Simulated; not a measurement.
# KSr3Mg: a trial structure relaxed, part 3 of 3

The task: take a trial cell of KSr3Mg to zero force and stress.

DFT PBE, scalar-relativistic, plane waves, PAW. The steps go on from the part before.

**4. Relaxation on the finer mesh**

The end of the coarse run is made exact in the group found at a tolerance of 0.06 Å and reduced to its primitive cell.

The input, input.yaml:

```yaml
crystal:
  lattice:
    - [6.5802341797, 0.0, 0.0]
    - [0.0, 6.5802341797, 0.0]
    - [0.0, 0.0, 6.5802341797]
  atoms:
    - { symbol: K, position: [0.0, 0.0, 0.0] }
    - { symbol: Sr, position: [0.0, 0.5, 0.5] }
    - { symbol: Sr, position: [0.5, 0.0, 0.5] }
    - { symbol: Sr, position: [0.5, 0.5, 0.0] }
    - { symbol: Mg, position: [0.5, 0.5, 0.5] }
basis:
  ecutwfc: 420
kpoints:
  mp_grid: { grid: [6, 6, 6] }
hamiltonian:
  xc: pbe
scf:
  occupations: { method: gaussian, width: 0.1 }
output:
  forces: true
  stress: true
  eigenvalues: true
  write_density: true
  write_potential: true
  elf: true
  volumetric_format: npy
relax:
  adjacent_minimum: "off"
  f_tol: 0.01
  max_steps: 80
  cell: { stress_tol: 0.05 }
```

Run with:

```console
> dft run input.yaml --threads 1 --pin off --max-ram 2560MiB --backend cpu --events-out ev --progress --plain --runs-dir out
```

Output:

```text
Warning: RAYON_NUM_THREADS=1 ignored (pool sized by the plan → 1); use --threads N
Engine: dft, aarch64-unknown-linux-gnu
Pseudopotentials: kind: paw
Pseudopotential: K, paw, valence charge 9, recommended cutoff 420 eV (normal), K.paw
Pseudopotential: Sr, paw, valence charge 10, recommended cutoff 420 eV (normal), Sr.paw
Pseudopotential: Mg, paw, valence charge 10, recommended cutoff 420 eV (normal), Mg.paw
Functional definition: PBE
  parameter kappa = 0.804
  parameter beta = 0.06672455060314922
  exchange = pbe_x(kappa = kappa, mu = beta*pi^2/3)
  correlation = pbe_c(beta = beta)
Crystal: 5 atoms, lattice volume = 284.921 Å³
Basis set: ecut = 420 eV, 5497 PW (Γ), exchange–correlation on 90×90×90 points (8 copies of the dense FFT grid, shifted against one another)
Bands: 30, of which v1, the nominal top of the filled ones, is band 25 counted from 1 (24 counted from 0)
Symmetry: 48 space group operations
Space group: Pm-3m (ITA 221), of the structure as read, at distance tolerance 6.6e-5 Å
k-points: 20 of 216
Non-local potential: K, projectors of the file, l = 0: 3, l = 1: 2, l = 2: 2
Non-local potential: Sr, projectors of the file, l = 0: 3, l = 1: 2, l = 2: 2
Non-local potential: Mg, projectors of the file, l = 0: 3, l = 1: 2, l = 2: 1
PAW form: soft (Blöchl's): semilocal exchange-correlation on the pseudo side does not see the compensation charge
PAW one-centre angular grid: K, 110 points (default); XC on 64 Gauss nodes
PAW one-centre angular grid: Sr, 110 points (default); XC on 64 Gauss nodes
PAW one-centre angular grid: Mg, 110 points (default); XC on 64 Gauss nodes
Initial density: superposition of atomic densities (neutral atoms: chi_scale 0, normalization atom), corrected by the library's trained network
Initial wavefunctions: pseudopotential atomic-orbital guess
Functional: x = pbe(κ = 0.804, μ = 0.2195149727645171), c = pbe(β = 0.06672455060314922)
SCF iter   1: F=—  HF=-14093.348075 eV  |F-HF|=—  |Δ(HF+E_count)|=         —  Δρ=9.37e-4  dr2=9.68e-3  ethr=1.77e-3  ⟨swp⟩=10.2  Hψ=3309  notcnv=0
preconditioner: auto → Kerker (q_TF=auto, 2.035 Å⁻¹)  [metal: Δε(μ)=0.028 eV  Ē_g=2.166 eV  σ=0.100 eV  W_gap=0.16  n_scr=32 (ndim 8)  ℏωp=6.6 eV  f_vac=0.000  D(μ)=7.13/eV (n_scr^D=32)]
SCF iter   2: F=—  HF=-14093.348664 eV  |F-HF|=—  |Δ(HF+E_count)|=   5.89e-4  Δρ=7.04e-4  dr2=6.12e-3  ethr=1.97e-5  ⟨swp⟩=2.8  Hψ=1286  notcnv=0
SCF iter   3: F=—  HF=-14093.348280 eV  |F-HF|=—  |Δ(HF+E_count)|=   3.84e-4  Δρ=3.55e-4  dr2=2.94e-4  ethr=1.25e-5  ⟨swp⟩=2.0  Hψ=1076  notcnv=0
SCF iter   4: F=—  HF=-14093.348229 eV  |F-HF|=—  |Δ(HF+E_count)|=   5.07e-5  Δρ=1.88e-4  dr2=1.63e-4  ethr=6.00e-7  ⟨swp⟩=2.0  Hψ=1114  notcnv=0
SCF iter   5: F=—  HF=-14093.348205 eV  |F-HF|=—  |Δ(HF+E_count)|=   2.45e-5  Δρ=6.59e-5  dr2=2.90e-5  ethr=3.32e-7  ⟨swp⟩=2.0  Hψ=1095  notcnv=0
SCF iter   6: F=—  HF=-14093.348063 eV  |F-HF|=—  |Δ(HF+E_count)|=   1.42e-4  Δρ=2.20e-5  dr2=2.66e-6  ethr=5.92e-8  ⟨swp⟩=2.0  Hψ=671  notcnv=0
SCF iter   7: F=—  HF=-14093.348063 eV  |F-HF|=—  |Δ(HF+E_count)|=   7.30e-8  Δρ=6.14e-6  dr2=2.15e-7  ethr=5.42e-9  ⟨swp⟩=2.0  Hψ=708  notcnv=0
SCF iter   8: F=-14093.348063 eV  HF=-14093.348063 eV  |F-HF|=4.16e-9  |Δ(HF+E_count)|=   3.05e-8  Δρ=1.16e-6  dr2=1.18e-8  ethr=2.04e-10  ⟨swp⟩=13.6  Hψ=5352  notcnv=0
SCF 1 converged in 8 iterations: F = -14093.348063 eV  dr2 = 1.18e-8
relax step   1: F+E_penalty+E_count = -14093.34806266 eV  Δ(F+E_penalty+E_count) = +0.000e0 eV  max|allowed force component| = 6.304e-29 eV/Å  Δτ_max = 0.0000 Å  P = +0.410 GPa  Ω = 284.921 Å³  (8 SCF iters, dr2 threshold 1.00e-7 eV, accepted)
Crystal: 5 atoms, lattice volume = 288.430 Å³
Basis set: ecut = 420 eV, 5575 PW (Γ), exchange–correlation on 90×90×90 points (8 copies of the dense FFT grid, shifted against one another)
Initial density: handed on by an earlier stage of this run
Initial wavefunctions: those handed on with the density
iter 1 solved again at ethr=1.51e-6 eV; its pass at ethr=3.10e-3 eV (dr2=7.39e-4 eV) is discarded
SCF iter   1: F=—  HF=-14093.355744 eV  |F-HF|=—  |Δ(HF+E_count)|=         —  Δρ=1.51e-4  dr2=3.16e-4  ethr=1.51e-6  ⟨swp⟩=2.9  Hψ=3369  notcnv=0
preconditioner: auto → Kerker (q_TF=auto, 2.030 Å⁻¹)  [metal: Δε(μ)=0.030 eV  Ē_g=2.166 eV  σ=0.100 eV  W_gap=0.17  n_scr=32 (ndim 8)  ℏωp=6.6 eV  f_vac=0.000  D(μ)=7.39/eV (n_scr^D=56)]
SCF iter   2: F=—  HF=-14093.355537 eV  |F-HF|=—  |Δ(HF+E_count)|=   2.07e-4  Δρ=9.64e-5  dr2=1.45e-4  ethr=6.45e-7  ⟨swp⟩=1.0  Hψ=600  notcnv=0
SCF iter   3: F=—  HF=-14093.355507 eV  |F-HF|=—  |Δ(HF+E_count)|=   2.97e-5  Δρ=1.78e-5  dr2=3.34e-6  ethr=2.96e-7  ⟨swp⟩=2.0  Hψ=671  notcnv=0
SCF iter   4: F=—  HF=-14093.355506 eV  |F-HF|=—  |Δ(HF+E_count)|=   9.62e-7  Δρ=8.13e-6  dr2=6.08e-7  ethr=8.57e-10  ⟨swp⟩=15.2  Hψ=5998  notcnv=0
SCF iter   5: F=-14093.355506 eV  HF=-14093.355506 eV  |F-HF|=5.12e-8  |Δ(HF+E_count)|=   2.23e-7  Δρ=3.59e-6  dr2=1.16e-7  ethr=8.57e-10  ⟨swp⟩=10.8  Hψ=4424  notcnv=0
SCF 2 converged in 5 iterations: F = -14093.355506 eV  dr2 = 1.16e-7
relax step   2: F+E_penalty+E_count = -14093.35550612 eV  Δ(F+E_penalty+E_count) = -7.443e-3 eV  max|allowed force component| = 1.277e-28 eV/Å  Δτ_max = 0.0000 Å  P = +0.274 GPa  Ω = 288.430 Å³  energy of the carried Pulay correction = -2.812e-5 eV  (5 SCF iters, dr2 threshold 4.20e-7 eV, accepted)
Crystal: 5 atoms, lattice volume = 295.751 Å³
Basis set: ecut = 420 eV, 5743 PW (Γ), exchange–correlation on 90×90×90 points (8 copies of the dense FFT grid, shifted against one another)
iter 1 solved again at ethr=2.85e-6 eV; its pass at ethr=3.10e-3 eV (dr2=1.40e-3 eV) is discarded
SCF iter   1: F=—  HF=-14093.362354 eV  |F-HF|=—  |Δ(HF+E_count)|=         —  Δρ=3.02e-4  dr2=1.32e-3  ethr=2.85e-6  ⟨swp⟩=2.4  Hψ=3736  notcnv=0
preconditioner: auto → Kerker (q_TF=auto, 2.022 Å⁻¹)  [metal: Δε(μ)=0.027 eV  Ē_g=2.153 eV  σ=0.100 eV  W_gap=0.15  n_scr=32 (ndim 8)  ℏωp=6.5 eV  f_vac=0.000  D(μ)=7.58/eV (n_scr^D=56)]
SCF iter   2: F=—  HF=-14093.362203 eV  |F-HF|=—  |Δ(HF+E_count)|=   1.51e-4  Δρ=1.94e-4  dr2=6.04e-4  ethr=2.70e-6  ⟨swp⟩=1.1  Hψ=601  notcnv=0
SCF iter   3: F=—  HF=-14093.362073 eV  |F-HF|=—  |Δ(HF+E_count)|=   1.29e-4  Δρ=3.43e-5  dr2=1.51e-5  ethr=1.23e-6  ⟨swp⟩=2.0  Hψ=786  notcnv=0
SCF iter   4: F=—  HF=-14093.361875 eV  |F-HF|=—  |Δ(HF+E_count)|=   1.98e-4  Δρ=1.23e-5  dr2=1.67e-6  ethr=3.07e-8  ⟨swp⟩=2.5  Hψ=931  notcnv=0
SCF iter   5: F=—  HF=-14093.361875 eV  |F-HF|=—  |Δ(HF+E_count)|=   4.04e-7  Δρ=5.01e-6  dr2=2.61e-7  ethr=3.82e-10  ⟨swp⟩=14.3  Hψ=5440  notcnv=0
SCF iter   6: F=-14093.361875 eV  HF=-14093.361875 eV  |F-HF|=7.89e-9  |Δ(HF+E_count)|=   5.72e-8  Δρ=2.09e-6  dr2=2.20e-8  ethr=3.82e-10  ⟨swp⟩=10.6  Hψ=4486  notcnv=0
SCF 3 converged in 6 iterations: F = -14093.361875 eV  dr2 = 2.20e-8
relax step   3: F+E_penalty+E_count = -14093.36187477 eV  Δ(F+E_penalty+E_count) = -6.369e-3 eV  max|allowed force component| = 2.486e-29 eV/Å  Δτ_max = 0.0000 Å  P = +0.013 GPa  Ω = 295.751 Å³  energy of the carried Pulay correction = -8.570e-5 eV  (6 SCF iters, dr2 threshold 1.87e-7 eV, accepted)
Initial wavefunctions: pseudopotential atomic-orbital guess (no wavefunctions were taken with the density)
iter 1 solved again at ethr=9.51e-7 eV; its pass at ethr=3.10e-3 eV (dr2=4.66e-4 eV) is discarded
SCF iter   1: F=—  HF=-14093.362138 eV  |F-HF|=—  |Δ(HF+E_count)|=         —  Δρ=2.19e-5  dr2=8.56e-8  ethr=9.51e-7  ⟨swp⟩=4.2  Hψ=5264  notcnv=0
eigensolver tolerance schedule: the retry pair's looser diagonalisation over-reported the residual by 5442.87 of it (diagonalisation noise at an unbounded share of the residual, at the tolerance the schedule requests for it); recorded, not acted on — ethr = c·dr2/N_el stays at c = 1.0e-1
preconditioner: auto → Kerker (q_TF=auto, 2.022 Å⁻¹)  [metal: Δε(μ)=0.028 eV  Ē_g=2.154 eV  σ=0.100 eV  W_gap=0.15  n_scr=32 (ndim 8)  ℏωp=6.5 eV  f_vac=0.000  D(μ)=7.54/eV (n_scr^D=56)]
SCF iter   2: F=—  HF=-14093.361963 eV  |F-HF|=—  |Δ(HF+E_count)|=   1.76e-4  Δρ=1.10e-5  dr2=2.73e-8  ethr=1.75e-10  ⟨swp⟩=4.0  Hψ=1700  notcnv=0
SCF iter   3: F=—  HF=-14093.361968 eV  |F-HF|=—  |Δ(HF+E_count)|=   4.76e-6  Δρ=2.25e-6  dr2=6.65e-9  ethr=5.56e-11  ⟨swp⟩=2.9  Hψ=1153  notcnv=0
SCF iter   4: F=—  HF=-14093.361968 eV  |F-HF|=—  |Δ(HF+E_count)|=   1.76e-7  Δρ=4.91e-7  dr2=2.11e-9  ethr=1.36e-11  ⟨swp⟩=2.2  Hψ=682  notcnv=0
SCF iter   5: F=—  HF=-14093.361968 eV  |F-HF|=—  |Δ(HF+E_count)|=   1.78e-9  Δρ=1.53e-7  dr2=1.44e-10  ethr=4.31e-12  ⟨swp⟩=2.0  Hψ=755  notcnv=0
SCF iter   6: F=-14093.361968 eV  HF=-14093.361968 eV  |F-HF|=1.82e-12  |Δ(HF+E_count)|=  1.58e-10  Δρ=6.89e-8  dr2=1.93e-11  ethr=1.00e-12  ⟨swp⟩=8.8  Hψ=3435  notcnv=0
SCF 4 converged in 6 iterations: F = -14093.361968 eV  dr2 = 1.93e-11
relax step   4: F+E_penalty+E_count = -14093.36196776 eV  Δ(F+E_penalty+E_count) = -9.299e-5 eV  max|allowed force component| = 1.031e-28 eV/Å  Δτ_max = 0.0000 Å  P = +0.013 GPa  Ω = 295.751 Å³  stress off target by 1.28e-2 GPa  SCF on the basis re-selected at this cell (its energy is not comparable with the rows above)  (6 SCF iters)
basis re-selected at this cell: Δ(F+E_penalty+E_count) = -9.299e-5 eV, ΔP = +0.000 GPa vs the last step (what re-selecting the basis moved, of the pressure what is left beyond the Pulay correction that the steps carried, after the strain that the cell walked since its last selection, with what the two solves' SCF thresholds leave and, on support functions, any second-order correction that the steps lacked; it is no measure of the basis error at this ecutwfc). This SCF's stress stands 1.28e-2 GPa from its target on what of the cell is left free (relax.cell.stress_tol is 5.00e-2 GPa) and its largest allowed force component is 1.03e-28 eV/Å (relax.f_tol is 1.00e-2 eV/Å): within both
SCF converged after 6 iterations
Free energy (F): -14093.361968 eV
Harris-Foulkes:  -14093.361968 eV  (|F-HF|=1.82e-12)
Internal energy: -14093.324281 eV  (E = F + TS)
E sigma→0 (E₀):  -14093.343124 eV
Entropy (-TS):   -0.037687 eV (-7.537 meV/atom)
Fermi energy:    3.430206 eV
--- Per-component energies (eV) ---
  E_band       = -968.002086
  E_kinetic    = 1049.955801
  E_local      = -5353.487071  (includes V_loc(G=0)·N_el)
  E_nonlocal   = 717.228837
  E_hartree    = 1736.544462
  E_xc         = -674.657300
  E_vxc        = -675.841539  (∫ρ·V_xc dr)
  E_paw        = -9158.308345  (= ΣΔE_a)
  E_vpaw       = -178.946963  (= ΣTr[D̂ρ^β])
  E_aug_tail   = -0.000011  (compensation charges beyond the density's cutoff)
  E_ewald      = -2410.600654
  E_smearing   = -0.037687  (= −TS)
  E_closure    = -0.000000  (closes the sum)
  Σ components = -14093.361968   (vs F -14093.361968, Δ=0.00e0)
--- Forces (eV/Å), atoms counted from 1 ---
  atom   1  K     -0.00000000     0.00000000    -0.00000000
  atom   2  Sr     0.00000000    -0.00000000     0.00000000
  atom   3  Sr     0.00000000     0.00000000    -0.00000000
  atom   4  Sr    -0.00000000     0.00000000     0.00000000
  atom   5  Mg     0.00000000     0.00000000     0.00000000
  max |Σ_I F_I| component: 1.58e-28 eV/Å
--- Stress (GPa, compression-positive) ---
        0.012794      -0.000000       0.000000
       -0.000000       0.012794       0.000000
        0.000000       0.000000       0.012794
  P = ⅓ Tr σ = 0.0128 GPa (0.128 kbar)
--- Band table (eV; the first three rows and the last of 20) ---
  k-point 0: bands = ["-72.4418", "-39.1985", "-39.1985", "-39.1985", "-33.4590", "-33.4557", "-33.4557", "-28.2939", "-15.4666", "-15.4666", "-15.4666", "-15.4535", "-15.4535", "-15.4535", "-15.3731", "-15.3731", "-15.3731", "-11.7802", "-11.7802", "-11.7802", "-0.5147", "2.1483", "3.3684", "3.3684", "3.5666", "3.5666", "3.5666", "4.0427", "4.0427", "4.0427"]
  k-point 1: bands = ["-72.4418", "-39.1985", "-39.1985", "-39.1985", "-33.4588", "-33.4559", "-33.4557", "-28.2939", "-15.4654", "-15.4654", "-15.4652", "-15.4539", "-15.4539", "-15.4536", "-15.3751", "-15.3738", "-15.3738", "-11.7805", "-11.7803", "-11.7803", "-0.4223", "2.0965", "2.8905", "3.4870", "3.5386", "3.5386", "4.0329", "4.0444", "4.0444", "4.0944"]
  k-point 2: bands = ["-72.4418", "-39.1985", "-39.1985", "-39.1985", "-33.4583", "-33.4563", "-33.4557", "-28.2939", "-15.4625", "-15.4625", "-15.4622", "-15.4553", "-15.4553", "-15.4538", "-15.3792", "-15.3753", "-15.3753", "-11.7809", "-11.7803", "-11.7803", "-0.1894", "1.7035", "2.8516", "3.4874", "3.4874", "3.8190", "4.0436", "4.0436", "4.2212", "4.2314"]
  k-point 19: bands = ["-72.4418", "-39.1985", "-39.1985", "-39.1985", "-33.4567", "-33.4567", "-33.4567", "-28.2939", "-15.4762", "-15.4762", "-15.4762", "-15.4381", "-15.4381", "-15.4381", "-15.4264", "-15.3585", "-15.3585", "-11.7807", "-11.7807", "-11.7807", "1.0459", "1.9712", "1.9712", "1.9712", "3.1894", "3.5063", "3.5063", "3.5063", "5.0961", "5.0961"]
--- Relaxed structure (3 steps of the walk, 3 accepted, 1 SCFs on fresh bases) ---
  F+E_penalty+E_count = -14093.36196776 eV   max|allowed force component| = 1.031e-28 eV/Å   (the final SCF, on the basis selected at the relaxed cell)
  cell:  # Å, volume = 295.7510 Å³
    - [6.6625745287094835, -5.8780986844318755e-34, -9.62964972193618e-34]
    - [-6.520075332560954e-34, 6.6625745287094835, 0.0]
    - [-9.62964972193618e-34, 0.0, 6.6625745287094835]
  atoms:
    - { symbol: K, position: [4.1463581392686255e-36, -8.993938608948809e-37, -6.7073440481649766e-37] }
    - { symbol: Sr, position: [-7.317102593677893e-37, 0.49999999999999994, 0.49999999999999994] }
    - { symbol: Sr, position: [0.49999999999999994, 1.6768360116154e-37, 0.49999999999999994] }
    - { symbol: Sr, position: [0.49999999999999994, 0.49999999999999994, -3.6585512980633936e-37] }
    - { symbol: Mg, position: [0.49999999999999994, 0.49999999999999994, 0.49999999999999994] }
```

Wall time 47 s (1 thread of Arm Neoverse V1, shared host); peak memory 0.51 GiB.

The steps of the relaxation:

| step | energy from step 1 (eV/cell) | largest force component (eV/Å) | pressure (GPa) | volume (Å³) |
| --- | --- | --- | --- | --- |
| 1 | 0.0000 | 0.0000 | 0.41 | 284.92 |
| 2 | -0.0074 | 0.0000 | 0.27 | 288.43 |
| 3 | -0.0138 | 0.0000 | 0.01 | 295.75 |
| 4 | -0.0139 | 0.0000 | 0.01 | 295.75 |

Step 1 is the start. Step 4 repeats the geometry before it on a plane-wave basis chosen anew for that cell, so its energy need not be comparable with the rows above.

|  | before | after | change |
| --- | --- | --- | --- |
| a (Å) | 6.580 | 6.663 | +1.3 % |
| b (Å) | 6.580 | 6.663 | +1.3 % |
| c (Å) | 6.580 | 6.663 | +1.3 % |
| volume (Å³/atom) | 56.98 | 59.15 | +3.8 % |
| shortest distance (Å) | 3.290 | 3.331 | +1.3 % |
| space group (0.01 Å) | Pm-3m | Pm-3m | same |

The run keeps the 48 symmetry operations of the start, so it could not have lowered the symmetry.

Density in a lattice plane of the grid's cell (edges 6.66 and 6.66 Å, at 0.500 of the third edge), which holds Sr and Mg.

Ten even steps from '0' (0.02 e/Å³) to '9' (31.42 e/Å³):
```
000000000000000000000000
000000000000000000000000
000000000000000000000000
000000000000000000000000
000000000000000000000000
000000000000000000000000
000000000000000000000000
000000000000000000000000
000000000002420000000000
000000000015951000000000
000000000002420000000000
000000000000000000000000
000000000000000000000000
000000000000000000000000
000000000000000000000000
000000000000000000000000
000000000000000000000000
000000000000000000000000
000000000000000000000000
000000000000000000000000
```
Columns run along the first of these edges and rows up along the second, over one cell in 24 and 20 even steps from the bottom left corner. Atoms in the plane (fractional): Sr at (1.00, 0.50), Sr at (0.50, 1.00), Mg at (0.50, 0.50).

ELF in the same plane.

Values, 12 rows by 12 columns:
```
0.34 0.35 0.28 0.07 0.30 0.85 0.79 0.85 0.30 0.07 0.28 0.35
0.23 0.28 0.37 0.24 0.09 0.25 0.44 0.25 0.09 0.24 0.37 0.28
0.05 0.07 0.24 0.51 0.48 0.32 0.26 0.32 0.48 0.51 0.24 0.07
0.56 0.30 0.09 0.48 0.70 0.43 0.22 0.43 0.70 0.48 0.09 0.30
0.79 0.85 0.25 0.32 0.43 0.13 0.38 0.13 0.43 0.32 0.25 0.85
0.00 0.79 0.44 0.26 0.22 0.38 0.18 0.38 0.22 0.26 0.44 0.79
0.79 0.85 0.25 0.32 0.43 0.13 0.38 0.13 0.43 0.32 0.25 0.85
0.56 0.30 0.09 0.48 0.70 0.43 0.22 0.43 0.70 0.48 0.09 0.30
0.05 0.07 0.24 0.51 0.48 0.32 0.26 0.32 0.48 0.51 0.24 0.07
0.23 0.28 0.37 0.24 0.09 0.25 0.44 0.25 0.09 0.24 0.37 0.28
0.34 0.35 0.28 0.07 0.30 0.85 0.79 0.85 0.30 0.07 0.28 0.35
0.34 0.34 0.23 0.05 0.56 0.79 0.00 0.79 0.56 0.05 0.23 0.34
```
Columns run along the first of these edges and rows up along the second, over one cell in 12 and 12 even steps from the bottom left corner. Atoms in the plane (fractional): Sr at (1.00, 0.50), Sr at (0.50, 1.00), Mg at (0.50, 0.50).

Both are smooth fields of the valence electrons: close to the nuclei they are not physical.

Outside the cores ELF peaks at 0.73 beside Mg, off the lines to its neighbours, 1.7 Å from Mg.

**5. Summary of results**

The summary covers parts 1 to 3. Changes of volume or cell count from the first structure of part 1.

| quantity | value |
| --- | --- |
| symmetry at the end (tolerance 0.05 Å) | space group Pm-3m (No. 221) |
| conventional cell | a = 6.663 Å, b = 6.663 Å, c = 6.663 Å, α = 90.00°, β = 90.00°, γ = 90.00° |
| volume | 59.15 Å³/atom |
| energy over the elements | +0.18 eV/atom |
| gap on the mesh | none (metal) |

What this shows: The space group Pm-3m (No. 221) is kept, and the volume per atom grows by 68.0 % from the first guess. The formation energy is positive, so the separate elements lie lower. No finished test with a distortion of lower symmetry is shown, so the end may be a saddle point.
